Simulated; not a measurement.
Born–Oppenheimer molecular dynamics of a periodic cell of 23 atoms, K$_{7}$C$_{4}$O$_{12}$ (host K2CO3, host structure P6_3/mmc, one K atom removed), cell charge -1. It starts from an unrelaxed structure (largest force component 1.61 eV/Å).

Computed with DFT PBE, scalar-relativistic, plane waves, PAW. Settings: accuracy low, cutoff 420 eV, k mesh 2x1x2, fermi-dirac smearing 0.05 eV, no spin polarisation.

* ensemble: NVT, Nosé–Hoover chain
* time step: 1.5 fs
* steps asked: 200
* set temperature: 500 K
* thermostat: time constant 50 fs, chain length 5
* seed: 341063

First frame:

```xyz
23
Lattice="-2.9285 -5.0723 0.0000 8.7855 -5.0723 0.0000 0.0000 0.0000 6.9522" Properties=species:S:1:pos:R:3
K 5.857 -3.381 5.214
K 2.929 -5.072 3.476
K 2.929 -5.072 0.000
C 2.929 -1.691 5.214
C 5.857 -3.381 1.738
O 1.144 -6.103 5.214
O 4.713 -4.042 1.738
O 2.929 -7.133 1.738
O 1.784 -1.030 5.214
O 2.929 -3.012 5.214
O 7.001 -4.042 1.738
K 0.000 -3.381 5.214
K 5.857 -6.763 1.738
K 0.000 0.000 3.476
K 0.000 0.000 0.000
C 5.857 -6.763 5.214
C 0.000 -3.381 1.738
O 7.001 -6.103 5.214
O -1.144 -4.042 1.738
O 0.000 -2.060 1.738
O 4.713 -6.103 5.214
O 5.857 -8.084 5.214
O 1.144 -4.042 1.738
```

(1) What does the run give?

(2) What happens to the structure?

(3) How do temperature and energy run in time?

Results:

(1) The run went to its last step.

```
steps done                                               : 200
time covered                                             : 300 fs
mean temperature over the second half                    : 572 K
spread of the potential energy over the second half      : 8.6 meV per atom
mean potential energy of the second half above the start : 44.2 meV per atom
```

The conserved energy stayed within 0.9 meV per atom of its start (net change -0.46 meV per atom), so the integration is sound. The mean temperature of the second half is 14 % above the set value. A run of 0.3 ps of so small a system gives no equilibrium averages. The SCF threshold is loose, so the forces are noisy. Limits of this set-up: coarse k mesh, low accuracy level, charged cell in a uniform background, uncorrected.

(2) Mean squared displacements from the first frame to the last, about the centre of mass: K 0.12 Å², C 0.09 Å², O 0.32 Å². This is one draw of velocities; another would differ in detail.

(3) 
| time (fs) | T (K) | potential energy less start (eV) | conserved less start (meV/atom) |
| --- | --- | --- | --- |
| 0.0 | 500 | 0.000 | 0.00 |
| 15.0 | 418 | 0.254 | 0.24 |
| 30.0 | 318 | 0.613 | 0.79 |
| 45.0 | 338 | 0.664 | 0.81 |
| 60.0 | 390 | 0.673 | 0.54 |
| 75.0 | 451 | 0.675 | 0.49 |
| 90.0 | 352 | 1.086 | 0.77 |
| 105.0 | 451 | 0.870 | 0.47 |
| 120.0 | 438 | 0.966 | 0.49 |
| 135.0 | 450 | 1.014 | 0.63 |
| 150.0 | 563 | 0.785 | 0.51 |
| 165.0 | 563 | 0.853 | 0.42 |
| 180.0 | 597 | 0.802 | 0.48 |
| 195.0 | 479 | 1.153 | 0.33 |
| 210.0 | 498 | 1.128 | 0.13 |
| 225.0 | 533 | 1.074 | 0.12 |
| 240.0 | 540 | 1.135 | 0.09 |
| 255.0 | 598 | 1.098 | 0.27 |
| 270.0 | 639 | 1.090 | 0.16 |
| 285.0 | 683 | 0.935 | -0.05 |
| 300.0 | 619 | 0.948 | -0.46 |

Time of the run: 9.4 min on 1 thread of INTEL(R) XEON(R) PLATINUM 8581C CPU @ 2.10GHz (Emerald Rapids), on a shared host, peak memory 0.77 GiB.
